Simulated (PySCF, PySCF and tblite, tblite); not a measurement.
# C₄H₅F₂N: telling isomers apart by computed NMR, part 3 of 4

PySCF and tblite. Atoms count from 0. Earlier steps stand in the parts before.

### Step 13. Shieldings, isomer B, conformer 2: KT2/pcSseg-1 in cyclohexane

Job settings and geometry (Å):

```
{"job": {"xc": "KT2", "basis": "pcSseg-1", "solvent": "cyclohexane", "kind": "nmr", "pop": false}, "charge": 0, "multiplicity": 1}
C     -1.191992     0.800117    -0.113666
C     -0.360288    -0.394198    -0.545724
F     -1.161510    -1.509199    -0.659167
C      0.772360    -0.714370     0.451791
F      0.321206    -0.638070     1.748858
C      1.871536     0.217209     0.260891
N      2.722618     0.960181     0.100330
H     -0.565377     1.687363    -0.074772
H     -1.619329     0.617960     0.869855
H     -1.998934     0.958596    -0.824162
H      0.083969    -0.241411    -1.539389
H      1.126939    -1.744862     0.299130
```

Output:

```text
coarse grid: 10680 points
cycle   1  E = -415.7642264906  dE =  8.184e-01  |g| = 9.360e-01  |ddm| = 3.033e+00
cycle   2  E = -415.1585361403  dE =  6.057e-01  |g| = 2.027e+00  |ddm| = 2.644e+00
cycle   3  E = -415.8814600039  dE = -7.229e-01  |g| = 3.771e-01  |ddm| = 2.033e+00
cycle   4  E = -415.9107168311  dE = -2.926e-02  |g| = 1.359e-01  |ddm| = 3.115e-01
cycle   5  E = -415.9142674559  dE = -3.551e-03  |g| = 4.534e-02  |ddm| = 1.256e-01
cycle   6  E = -415.9147053840  dE = -4.379e-04  |g| = 8.699e-03  |ddm| = 3.780e-02
cycle   7  E = -415.9147232449  dE = -1.786e-05  |g| = 1.792e-03  |ddm| = 8.274e-03
cycle   8  E = -415.9147239248  dE = -6.799e-07  |g| = 3.583e-04  |ddm| = 1.783e-03
final grid: 105896 points
cycle   9  E = -415.9947191720  dE = -1.855e-04  |g| = 3.640e-02  |ddm| = 6.082e-02
cycle  10  E = -415.9941657164  dE =  5.535e-04  |g| = 6.922e-02  |ddm| = 7.713e-02
cycle  11  E = -415.9949251072  dE = -7.594e-04  |g| = 2.218e-03  |ddm| = 5.339e-02
cycle  12  E = -415.9949260964  dE = -9.892e-07  |g| = 5.603e-04  |ddm| = 2.230e-03
cycle  13  E = -415.9949261492  dE = -5.276e-08  |g| = 3.241e-04  |ddm| = 6.693e-04
cycle  14  E = -415.9949261680  dE = -1.889e-08  |g| = 1.494e-04  |ddm| = 2.762e-04
cycle  15  E = -415.9949261729  dE = -4.835e-09  |g| = 2.599e-05  |ddm| = 1.157e-04
cycle  16  E = -415.9949261730  dE = -1.371e-10  |g| = 7.888e-06  |ddm| = 2.446e-05
converged SCF energy = -415.9949261730

GIAO shielding tensors (ppm)
atom      isotropic    diamagn.    paramagn.     s11        s22        s33       span
  0 C      170.449     249.094     -78.645    153.372    171.561    186.413     33.041
  1 C       88.069     245.052    -156.982     58.836     77.437    127.935     69.099
  2 F      356.273     473.662    -117.389    303.187    369.531    396.102     92.915
  3 C      100.460     244.686    -144.226     72.259     93.844    135.276     63.017
  4 F      396.660     473.768     -77.109    375.250    393.626    421.103     45.853
  5 C       76.177     262.337    -186.160    -31.534    -30.214    290.280    321.814
  6 N      -24.278     340.559    -364.837   -174.497   -163.229    264.891    439.388
  7 H       30.172      30.344      -0.172     25.688     28.800     36.027     10.340
  8 H       29.612      29.705      -0.093     25.577     29.119     34.139      8.562
  9 H       29.938      28.496       1.442     26.151     27.514     36.151     10.000
 10 H       26.325      30.296      -3.972     23.386     26.825     28.763      5.376
 11 H       25.702      27.187      -1.485     23.636     24.302     29.166      5.530
```

Run time: 18 s. Hardware: 1 thread of Arm Neoverse N1, shared host.

Key values: HOMO -8.19 eV, LUMO -1.52 eV; dipole 2.02 D.

### Step 14. Single-point energy, isomer B, conformer 2: PBE0/def2-SVP in cyclohexane

The job, as its differences from that of step 13:

```diff
@@ -1,2 +1,2 @@
-{"job": {"xc": "KT2", "basis": "pcSseg-1", "solvent": "cyclohexane", "kind": "nmr", "pop": false}, "charge": 0, "multiplicity": 1}
+{"job": {"xc": "PBE0", "basis": "def2-SVP", "solvent": "cyclohexane", "kind": "sp"}, "charge": 0, "multiplicity": 1}
 C     -1.191992     0.800117    -0.113666
```

Output:

```text
coarse grid: 10680 points
cycle   1  E = -408.9223230075  dE =  8.340e-01  |g| = 7.804e-01  |ddm| = 3.726e+00
cycle   2  E = -408.6642081996  dE =  2.581e-01  |g| = 1.388e+00  |ddm| = 2.476e+00
cycle   3  E = -409.0303661946  dE = -3.662e-01  |g| = 2.056e-01  |ddm| = 1.574e+00
cycle   4  E = -409.0385503959  dE = -8.184e-03  |g| = 6.979e-02  |ddm| = 2.013e-01
cycle   5  E = -409.0394917382  dE = -9.413e-04  |g| = 1.527e-02  |ddm| = 6.780e-02
cycle   6  E = -409.0395429366  dE = -5.120e-05  |g| = 3.184e-03  |ddm| = 2.011e-02
cycle   7  E = -409.0395452203  dE = -2.284e-06  |g| = 4.434e-04  |ddm| = 3.099e-03
final grid: 105896 points
cycle   8  E = -409.0939170545  dE = -2.793e-05  |g| = 7.567e-03  |ddm| = 2.704e-02
cycle   9  E = -409.0939093075  dE =  7.747e-06  |g| = 1.020e-02  |ddm| = 1.971e-02
cycle  10  E = -409.0939295810  dE = -2.027e-05  |g| = 9.633e-04  |ddm| = 1.217e-02
cycle  11  E = -409.0939297429  dE = -1.619e-07  |g| = 2.946e-04  |ddm| = 1.382e-03
cycle  12  E = -409.0939297542  dE = -1.128e-08  |g| = 1.843e-04  |ddm| = 3.083e-04
cycle  13  E = -409.0939297615  dE = -7.317e-09  |g| = 2.906e-05  |ddm| = 1.441e-04
cycle  14  E = -409.0939297617  dE = -1.910e-10  |g| = 5.772e-06  |ddm| = 3.538e-05
converged SCF energy = -409.0939297617
```

Wall time 8.7 s (1 thread of Arm Neoverse N1, shared host).

This run: HOMO -9.55 eV, LUMO -0.17 eV; dipole 1.95 D.

### Step 15. Shieldings, isomer B, conformer 3: KT2/pcSseg-1 in cyclohexane

Job settings and geometry (Å):

```
{"job": {"xc": "KT2", "basis": "pcSseg-1", "solvent": "cyclohexane", "kind": "nmr", "pop": false}, "charge": 0, "multiplicity": 1}
C     -1.300988     0.613020    -0.156883
C     -0.445206    -0.546196     0.327458
F     -0.293131    -0.457288     1.691688
C      0.944079    -0.548263    -0.340979
F      1.576086    -1.750103    -0.119448
C      1.765383     0.549351     0.145822
N      2.393807     1.423964     0.521462
H     -1.515521     0.508655    -1.216550
H     -0.787932     1.556513     0.018499
H     -2.237353     0.620802     0.395128
H     -0.923176    -1.516941     0.138918
H      0.825150    -0.454198    -1.431142
```

Output:

```text
coarse grid: 10680 points
cycle   1  E = -415.7610390067  dE =  8.190e-01  |g| = 9.383e-01  |ddm| = 3.041e+00
cycle   2  E = -415.1555151141  dE =  6.055e-01  |g| = 2.026e+00  |ddm| = 2.455e+00
cycle   3  E = -415.8778570934  dE = -7.223e-01  |g| = 3.844e-01  |ddm| = 1.887e+00
cycle   4  E = -415.9086483338  dE = -3.079e-02  |g| = 1.327e-01  |ddm| = 3.184e-01
cycle   5  E = -415.9119457991  dE = -3.297e-03  |g| = 4.705e-02  |ddm| = 1.228e-01
cycle   6  E = -415.9124211234  dE = -4.753e-04  |g| = 8.416e-03  |ddm| = 3.756e-02
cycle   7  E = -415.9124377829  dE = -1.666e-05  |g| = 1.945e-03  |ddm| = 7.980e-03
cycle   8  E = -415.9124385744  dE = -7.915e-07  |g| = 3.658e-04  |ddm| = 2.044e-03
final grid: 105896 points
cycle   9  E = -415.9934158031  dE = -1.925e-04  |g| = 3.610e-02  |ddm| = 5.951e-02
cycle  10  E = -415.9928733804  dE =  5.424e-04  |g| = 6.858e-02  |ddm| = 7.300e-02
cycle  11  E = -415.9936184238  dE = -7.450e-04  |g| = 2.534e-03  |ddm| = 5.009e-02
cycle  12  E = -415.9936197325  dE = -1.309e-06  |g| = 8.429e-04  |ddm| = 2.472e-03
cycle  13  E = -415.9936197978  dE = -6.524e-08  |g| = 6.279e-04  |ddm| = 9.060e-04
cycle  14  E = -415.9936198854  dE = -8.760e-08  |g| = 9.832e-05  |ddm| = 4.770e-04
cycle  15  E = -415.9936198876  dE = -2.166e-09  |g| = 1.956e-05  |ddm| = 9.000e-05
cycle  16  E = -415.9936198876  dE = -8.788e-11  |g| = 5.225e-06  |ddm| = 2.225e-05
converged SCF energy = -415.9936198876

GIAO shielding tensors (ppm)
atom      isotropic    diamagn.    paramagn.     s11        s22        s33       span
  0 C      167.106     250.915     -83.809    148.236    165.803    187.278     39.042
  1 C       89.192     243.682    -154.490     62.087     80.914    124.574     62.487
  2 F      369.077     475.067    -105.990    347.005    373.175    387.051     40.046
  3 C       98.857     246.708    -147.851     65.452     90.284    140.836     75.384
  4 F      373.770     469.755     -95.984    314.628    395.331    411.353     96.725
  5 C       77.424     261.127    -183.703    -28.862    -27.311    288.445    317.307
  6 N      -25.884     340.268    -366.151   -184.147   -169.786    276.282    460.429
  7 H       30.635      29.993       0.642     26.680     28.189     37.035     10.355
  8 H       29.971      30.960      -0.989     26.272     29.657     33.986      7.714
  9 H       29.854      28.697       1.157     26.178     27.372     36.011      9.833
 10 H       26.076      29.311      -3.235     23.846     25.160     29.221      5.375
 11 H       26.216      28.857      -2.641     23.152     27.031     28.465      5.314
```

Wall time 17 s (1 thread of Arm Neoverse N1, shared host).

In short: HOMO -8.15 eV, LUMO -1.46 eV; dipole 4.82 D.

### Step 16. Single-point energy, isomer B, conformer 3: PBE0/def2-SVP in cyclohexane

The job, as its differences from that of step 15:

```diff
@@ -1,2 +1,2 @@
-{"job": {"xc": "KT2", "basis": "pcSseg-1", "solvent": "cyclohexane", "kind": "nmr", "pop": false}, "charge": 0, "multiplicity": 1}
+{"job": {"xc": "PBE0", "basis": "def2-SVP", "solvent": "cyclohexane", "kind": "sp"}, "charge": 0, "multiplicity": 1}
 C     -1.300988     0.613020    -0.156883
```

Output:

```text
coarse grid: 10680 points
cycle   1  E = -408.9191332772  dE =  8.344e-01  |g| = 7.843e-01  |ddm| = 3.714e+00
cycle   2  E = -408.6606549509  dE =  2.585e-01  |g| = 1.392e+00  |ddm| = 2.246e+00
cycle   3  E = -409.0282734660  dE = -3.676e-01  |g| = 2.087e-01  |ddm| = 1.469e+00
cycle   4  E = -409.0367498582  dE = -8.476e-03  |g| = 6.956e-02  |ddm| = 1.968e-01
cycle   5  E = -409.0376778507  dE = -9.280e-04  |g| = 1.568e-02  |ddm| = 6.383e-02
cycle   6  E = -409.0377326651  dE = -5.481e-05  |g| = 3.223e-03  |ddm| = 1.952e-02
cycle   7  E = -409.0377350323  dE = -2.367e-06  |g| = 4.853e-04  |ddm| = 3.232e-03
final grid: 105896 points
cycle   8  E = -409.0927963745  dE = -2.830e-05  |g| = 7.717e-03  |ddm| = 2.625e-02
cycle   9  E = -409.0927876598  dE =  8.715e-06  |g| = 1.057e-02  |ddm| = 1.926e-02
cycle  10  E = -409.0928092677  dE = -2.161e-05  |g| = 9.607e-04  |ddm| = 1.164e-02
cycle  11  E = -409.0928094306  dE = -1.628e-07  |g| = 3.113e-04  |ddm| = 1.231e-03
cycle  12  E = -409.0928094439  dE = -1.339e-08  |g| = 1.868e-04  |ddm| = 3.250e-04
cycle  13  E = -409.0928094515  dE = -7.510e-09  |g| = 2.595e-05  |ddm| = 1.431e-04
cycle  14  E = -409.0928094516  dE = -1.496e-10  |g| = 6.052e-06  |ddm| = 3.231e-05
converged SCF energy = -409.0928094516
```

Wall time 8.5 s (1 thread of Arm Neoverse N1, shared host).

This run: HOMO -9.52 eV, LUMO -0.14 eV; dipole 4.81 D.

### Step 17. Couplings, isomer B, conformer 1: B3LYP/pcJ-1+6-31G*

Job settings and geometry (Å):

```
{"job": {"xc": "B3LYP", "basis": {"default": "6-31G*", "H": "pcJ-1", "F": "pcJ-1"}, "nuclei": ["H", "F", "P", "Si", "B"], "kind": "j"}, "charge": 0, "multiplicity": 1}
C     -1.604173     0.142709     0.079606
C     -0.226795     0.038807    -0.551026
F     -0.167164    -1.076139    -1.356759
C      0.880418    -0.108389     0.516018
F      0.809342     0.959061     1.381164
C      2.196778    -0.156512    -0.100768
N      3.223182    -0.183023    -0.597954
H     -1.644397     1.009929     0.732543
H     -1.819898    -0.754039     0.656560
H     -2.353955     0.245708    -0.700255
H     -0.010874     0.902733    -1.193250
H      0.718733    -1.021530     1.108094
```

Output:

```text
coarse grid: 10680 points
cycle   1  E = -409.7450868819  dE =  8.439e-01  |g| = 8.070e-01  |ddm| = 3.267e+00
cycle   2  E = -409.4062462223  dE =  3.388e-01  |g| = 1.548e+00  |ddm| = 1.702e+00
cycle   3  E = -409.8494789797  dE = -4.432e-01  |g| = 2.730e-01  |ddm| = 1.290e+00
cycle   4  E = -409.8642173482  dE = -1.474e-02  |g| = 8.206e-02  |ddm| = 2.409e-01
cycle   5  E = -409.8654602144  dE = -1.243e-03  |g| = 2.134e-02  |ddm| = 7.591e-02
cycle   6  E = -409.8655553213  dE = -9.511e-05  |g| = 4.385e-03  |ddm| = 1.756e-02
cycle   7  E = -409.8655595932  dE = -4.272e-06  |g| = 8.119e-04  |ddm| = 4.041e-03
final grid: 105896 points
cycle   8  E = -409.8472848318  dE = -9.466e-05  |g| = 8.026e-03  |ddm| = 2.349e-02
cycle   9  E = -409.8472708467  dE =  1.399e-05  |g| = 1.227e-02  |ddm| = 1.219e-02
cycle  10  E = -409.8472965627  dE = -2.572e-05  |g| = 1.719e-03  |ddm| = 7.482e-03
cycle  11  E = -409.8472970232  dE = -4.605e-07  |g| = 8.982e-04  |ddm| = 1.931e-03
cycle  12  E = -409.8472971880  dE = -1.648e-07  |g| = 2.083e-04  |ddm| = 7.394e-04
cycle  13  E = -409.8472971968  dE = -8.799e-09  |g| = 3.481e-05  |ddm| = 1.602e-04
cycle  14  E = -409.8472971971  dE = -2.650e-10  |g| = 7.309e-06  |ddm| = 4.004e-05
converged SCF energy = -409.8472971971

Indirect spin-spin couplings (Hz)
  i      j    bonds     total        FC       PSO       DSO        SD
  2 F    4 F    3    -42.667   -39.037   -23.167    -1.420    20.958
  2 F    7 H    3     50.261    52.037     0.375    -2.003    -0.148
  2 F    8 H    3     11.092     9.858     1.707    -0.102    -0.370
  2 F    9 H    3      7.221     6.050     1.745    -0.198    -0.375
  2 F   10 H    2     54.048    49.979     8.457    -0.777    -3.611
  2 F   11 H    3      2.587     1.947     1.005     0.169    -0.534
  4 F    7 H    4      7.831     7.909    -1.238     1.240    -0.079
  4 F    8 H    4      0.162    -0.182     0.938    -0.314    -0.280
  4 F    9 H    4      3.819     4.014     1.130    -1.238    -0.087
  4 F   10 H    3      0.694     0.097     1.053    -0.052    -0.404
  4 F   11 H    2     53.406    48.858     9.170    -0.813    -3.809
  7 H    8 H    2    -14.684   -14.183     1.905    -2.406         -
  7 H    9 H    2    -15.523   -14.989     2.005    -2.539         -
  7 H   10 H    3      1.526     1.617     0.140    -0.231         -
  7 H   11 H    4     -0.302    -0.152     0.341    -0.490         -
  8 H    9 H    2    -13.844   -13.329     1.939    -2.454         -
  8 H   10 H    3     12.355    13.310     1.787    -2.742         -
  8 H   11 H    4      0.200    -0.278    -1.148     1.626         -
  9 H   10 H    3      4.442     4.510     0.072    -0.140         -
  9 H   11 H    4     -0.823    -0.391     1.061    -1.493         -
 10 H   11 H    3      9.723    10.605     1.768    -2.649         -
```

Run time: 33 s. Hardware: 1 thread of Arm Neoverse N1, shared host.

This run: HOMO -9.28 eV, LUMO -0.45 eV; dipole 3.57 D.

### Step 18. Couplings, isomer B, conformer 2: B3LYP/pcJ-1+6-31G*

Job settings and geometry (Å):

```
{"job": {"xc": "B3LYP", "basis": {"default": "6-31G*", "H": "pcJ-1", "F": "pcJ-1"}, "nuclei": ["H", "F", "P", "Si", "B"], "kind": "j"}, "charge": 0, "multiplicity": 1}
C     -1.191992     0.800117    -0.113666
C     -0.360288    -0.394198    -0.545724
F     -1.161510    -1.509199    -0.659167
C      0.772360    -0.714370     0.451791
F      0.321206    -0.638070     1.748858
C      1.871536     0.217209     0.260891
N      2.722618     0.960181     0.100330
H     -0.565377     1.687363    -0.074772
H     -1.619329     0.617960     0.869855
H     -1.998934     0.958596    -0.824162
H      0.083969    -0.241411    -1.539389
H      1.126939    -1.744862     0.299130
```

Output:

```text
coarse grid: 10680 points
cycle   1  E = -409.7432525309  dE =  8.498e-01  |g| = 8.183e-01  |ddm| = 3.235e+00
cycle   2  E = -409.3903156910  dE =  3.529e-01  |g| = 1.590e+00  |ddm| = 1.837e+00
cycle   3  E = -409.8520716609  dE = -4.618e-01  |g| = 2.601e-01  |ddm| = 1.348e+00
cycle   4  E = -409.8651546946  dE = -1.308e-02  |g| = 8.981e-02  |ddm| = 2.333e-01
cycle   5  E = -409.8666676106  dE = -1.513e-03  |g| = 2.341e-02  |ddm| = 7.990e-02
cycle   6  E = -409.8667812118  dE = -1.136e-04  |g| = 4.444e-03  |ddm| = 2.060e-02
cycle   7  E = -409.8667855533  dE = -4.342e-06  |g| = 7.617e-04  |ddm| = 3.794e-03
final grid: 105896 points
cycle   8  E = -409.8476495144  dE = -9.193e-05  |g| = 7.618e-03  |ddm| = 1.882e-02
cycle   9  E = -409.8476354948  dE =  1.402e-05  |g| = 1.190e-02  |ddm| = 1.295e-02
cycle  10  E = -409.8476599691  dE = -2.447e-05  |g| = 1.917e-03  |ddm| = 8.373e-03
cycle  11  E = -409.8476606128  dE = -6.436e-07  |g| = 8.251e-04  |ddm| = 1.953e-03
cycle  12  E = -409.8476607487  dE = -1.359e-07  |g| = 2.206e-04  |ddm| = 6.795e-04
cycle  13  E = -409.8476607584  dE = -9.714e-09  |g| = 3.084e-05  |ddm| = 1.673e-04
cycle  14  E = -409.8476607586  dE = -2.182e-10  |g| = 7.442e-06  |ddm| = 3.447e-05
converged SCF energy = -409.8476607586

Indirect spin-spin couplings (Hz)
  i      j    bonds     total        FC       PSO       DSO        SD
  2 F    4 F    3     -3.936    -3.967     0.610    -0.296    -0.283
  2 F    7 H    3     49.517    51.276     0.345    -1.996    -0.108
  2 F    8 H    3      8.589     7.578     1.510    -0.137    -0.362
  2 F    9 H    3      7.638     6.376     1.792    -0.109    -0.420
  2 F   10 H    2     53.994    50.733     7.802    -0.791    -3.750
  2 F   11 H    3     14.161    13.162     1.179     0.531    -0.711
  4 F    7 H    4     -0.324    -0.727     0.771    -0.075    -0.293
  4 F    8 H    4      3.002     2.900    -1.287     1.435    -0.046
  4 F    9 H    4      4.985     5.450     0.959    -1.300    -0.123
  4 F   10 H    3     21.285    22.912     0.614    -1.938    -0.302
  4 F   11 H    2     56.634    52.670     8.654    -0.755    -3.935
  7 H    8 H    2    -15.107   -14.638     1.806    -2.275         -
  7 H    9 H    2    -15.136   -14.621     1.998    -2.513         -
  7 H   10 H    3      1.966     2.003     0.094    -0.130         -
  7 H   11 H    4     -0.172     0.389     1.229    -1.790         -
  8 H    9 H    2    -13.908   -13.405     1.851    -2.354         -
  8 H   10 H    3     13.111    14.051     1.761    -2.702         -
  8 H   11 H    4     -0.812    -0.385     1.135    -1.562         -
  9 H   10 H    3      4.815     4.915     0.156    -0.255         -
  9 H   11 H    4      1.085     1.597     1.355    -1.867         -
 10 H   11 H    3      0.648     0.726     0.278    -0.357         -
```

Wall time 33 s (1 thread of Arm Neoverse N1, shared host).

Key values: HOMO -9.35 eV, LUMO -0.42 eV; dipole 1.66 D.

### Step 19. Couplings, isomer B, conformer 3: B3LYP/pcJ-1+6-31G*

Job settings and geometry (Å):

```
{"job": {"xc": "B3LYP", "basis": {"default": "6-31G*", "H": "pcJ-1", "F": "pcJ-1"}, "nuclei": ["H", "F", "P", "Si", "B"], "kind": "j"}, "charge": 0, "multiplicity": 1}
C     -1.300988     0.613020    -0.156883
C     -0.445206    -0.546196     0.327458
F     -0.293131    -0.457288     1.691688
C      0.944079    -0.548263    -0.340979
F      1.576086    -1.750103    -0.119448
C      1.765383     0.549351     0.145822
N      2.393807     1.423964     0.521462
H     -1.515521     0.508655    -1.216550
H     -0.787932     1.556513     0.018499
H     -2.237353     0.620802     0.395128
H     -0.923176    -1.516941     0.138918
H      0.825150    -0.454198    -1.431142
```

Output:

```text
coarse grid: 10680 points
cycle   1  E = -409.7387613833  dE =  8.518e-01  |g| = 8.221e-01  |ddm| = 3.246e+00
cycle   2  E = -409.3826594792  dE =  3.561e-01  |g| = 1.596e+00  |ddm| = 1.785e+00
cycle   3  E = -409.8490190002  dE = -4.664e-01  |g| = 2.654e-01  |ddm| = 1.324e+00
cycle   4  E = -409.8627110736  dE = -1.369e-02  |g| = 8.971e-02  |ddm| = 2.374e-01
cycle   5  E = -409.8641998771  dE = -1.489e-03  |g| = 2.414e-02  |ddm| = 7.893e-02
cycle   6  E = -409.8643232584  dE = -1.234e-04  |g| = 4.447e-03  |ddm| = 2.080e-02
cycle   7  E = -409.8643276490  dE = -4.391e-06  |g| = 8.706e-04  |ddm| = 3.854e-03
final grid: 105896 points
cycle   8  E = -409.8458610845  dE = -9.217e-05  |g| = 7.790e-03  |ddm| = 1.944e-02
cycle   9  E = -409.8458455145  dE =  1.557e-05  |g| = 1.238e-02  |ddm| = 1.263e-02
cycle  10  E = -409.8458718017  dE = -2.629e-05  |g| = 1.951e-03  |ddm| = 8.276e-03
cycle  11  E = -409.8458724794  dE = -6.777e-07  |g| = 8.407e-04  |ddm| = 1.994e-03
cycle  12  E = -409.8458726209  dE = -1.415e-07  |g| = 2.109e-04  |ddm| = 6.867e-04
cycle  13  E = -409.8458726298  dE = -8.916e-09  |g| = 3.037e-05  |ddm| = 1.608e-04
cycle  14  E = -409.8458726300  dE = -2.070e-10  |g| = 7.692e-06  |ddm| = 3.399e-05
converged SCF energy = -409.8458726300

Indirect spin-spin couplings (Hz)
  i      j    bonds     total        FC       PSO       DSO        SD
  2 F    4 F    3     -9.470    -3.184    -4.511    -0.193    -1.582
  2 F    7 H    3     45.040    46.985     0.218    -2.007    -0.157
  2 F    8 H    3      6.979     6.045     1.454    -0.153    -0.366
  2 F    9 H    3      9.630     8.589     1.441     0.003    -0.403
  2 F   10 H    2     55.518    51.795     8.155    -0.715    -3.717
  2 F   11 H    3     22.634    24.337     0.527    -1.963    -0.267
  4 F    7 H    4     -1.000    -0.695     0.633    -0.911    -0.026
  4 F    8 H    4     -2.555    -1.722     0.407    -1.250     0.011
  4 F    9 H    4      4.925     5.230     1.007    -1.385     0.073
  4 F   10 H    3     15.811    14.702     1.300     0.443    -0.635
  4 F   11 H    2     53.672    49.604     8.843    -0.831    -3.944
  7 H    8 H    2    -14.179   -13.683     1.978    -2.473         -
  7 H    9 H    2    -15.437   -14.904     2.060    -2.593         -
  7 H   10 H    3      2.176     2.241     0.129    -0.194         -
  7 H   11 H    4      1.101     0.606    -1.167     1.663         -
  8 H    9 H    2    -14.709   -14.229     1.898    -2.378         -
  8 H   10 H    3     13.759    14.703     1.771    -2.714         -
  8 H   11 H    4     -0.199    -0.226    -0.078     0.105         -
  9 H   10 H    3      4.448     4.585     0.205    -0.343         -
 10 H   11 H    3      0.872     0.935     0.241    -0.304         -
```

Run time: 33 s. Hardware: 1 thread of Arm Neoverse N1, shared host.

In short: HOMO -9.30 eV, LUMO -0.35 eV; dipole 4.42 D.

(Continued in part 4 of 4.)
